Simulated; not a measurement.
# CuOF (singlet): wave-function methods side by side, def2-SVP

An exercise on one series of results from a longer session: the logs are not shown, and one member is left open.

Method: def2-SVP, core rule «outside noble gas», up to 11 orbitals frozen; program: unnamed code, Gaussian basis.

To be run: UHF; CCSD(T) on RHF; CCSD(T) on UHF; CISD; CCSDT(Q) on RHF; CASSCF and MRCISD+Q, 8 electrons in 8 orbitals; CASSCF and NEVPT2, 8 electrons in 8 orbitals.

8 further runs of the same task are left out: 4 that didn't finish, 4 set aside as unsound or not needed. Runs told in other sessions of the task aren't counted.

### The system

The geometry is a PBE0/def2-TZVP stationary point (not a proven minimum).

3 atoms, charge 0, spin multiplicity 1.

Atoms are counted from 1 here; the program's logs count them from 0.

Bond lengths: Cu1–O2 1.658 Å, Cu1–F3 1.713 Å. Angles: O2–Cu1–F3 151.6°.

Set-up of the first run:

Input file in.yaml:

```yaml
crystal:
  periodic: [false, false, false]
  atoms:
    - {symbol: Cu, position_ang: [0.000000, -0.146041, -0.061770]}
    - {symbol: O, position_ang: [0.000000, 0.287677, -1.661726]}
    - {symbol: F, position_ang: [0.000000, 0.246215, 1.606023]}
basis:
  gaussian: {orbitals: def2-SVP}
magnetization: {spin_polarized: true, initial_magnetization: 0}
hamiltonian: {xc: hf}
output: {orbitals: {seedname: orbitals}}
```

Started as:

```
$ dft run in.yaml --threads 1 --pin off --events-out ev --progress --plain --max-ram 2393MiB
```

Steps of the session up to this table: UHF; CCSD(T) on RHF; CCSD(T) on UHF; CISD; CCSDT(Q) on RHF; CASSCF and MRCISD+Q, 8 electrons in 8 orbitals; CASSCF and NEVPT2, 8 electrons in 8 orbitals.

One of the session's tables, all rows but one given; the rest of the session is left out.

```
   method  from RCCSDT(Q) (meV)
      RHF              +20231.1
     RMP2                +438.6
     UMP2               +1231.2
     CISD               +3901.8
    RCCSD                     ?
    UCCSD                +569.9
 RCCSD(T)                 -17.9
 UCCSD(T)                 -39.4
   RCCSDT                +148.5
RCCSDT(Q)                     0
```

Q: Estimate the row for RCCSD from the others.

The run gave: from RCCSDT(Q) (meV): +1206.9. In the column «from RCCSDT(Q) (meV)» it lies between UCCSD (+569.9) and UMP2 (+1231.2).

Left out of the table: CASSCF frontier, NEVPT2 frontier, MRCISD frontier, MRCISD+Q frontier (the active space lost an orbital or holds another state than full CI finds).

Left out of the table: UHF (another determinant or state than the rows shown).

Caveats from the session: The determinant of HF (⟨S²⟩ 1.01) is far from a pure spin state, so its energy mixes those of several spin states; that is harmless only where they are near-degenerate. The determinant of CCSD(T) (⟨S²⟩ 1.01) is far from a pure spin state, so its energy mixes those of several spin states; high orders of coupled cluster remove much of that, low ones don't. The program flags RCCSD(T), UCCSD(T) as in doubt, so read those rows with care; the flags are large difference, large orbital response. Warnings: restricted reference is unstable; spin contamination; coupled cluster took another determinant than the lowest; large T1 diagnostic. Restricted and unrestricted rows rest on different reference determinants; a gap between their highest levels can come from leftover correlation error, from unlike frozen cores or from another state. Warnings in the runs' records: large orbital response, passed over end.

Time and hardware: 7 timed runs behind this (inputs of 3 atoms) took 12 s to 3 min of wall time each (median 37 s), on one thread of Arm Neoverse V2. Among them: CCSD(T)/def2-SVP (2 runs), 55 s to 1.7 min each; CCSDT(Q)/def2-SVP, 3 min. The times give a sense of scale, and aren't a controlled comparison. The hosts were shared with other jobs. The program was a development build.
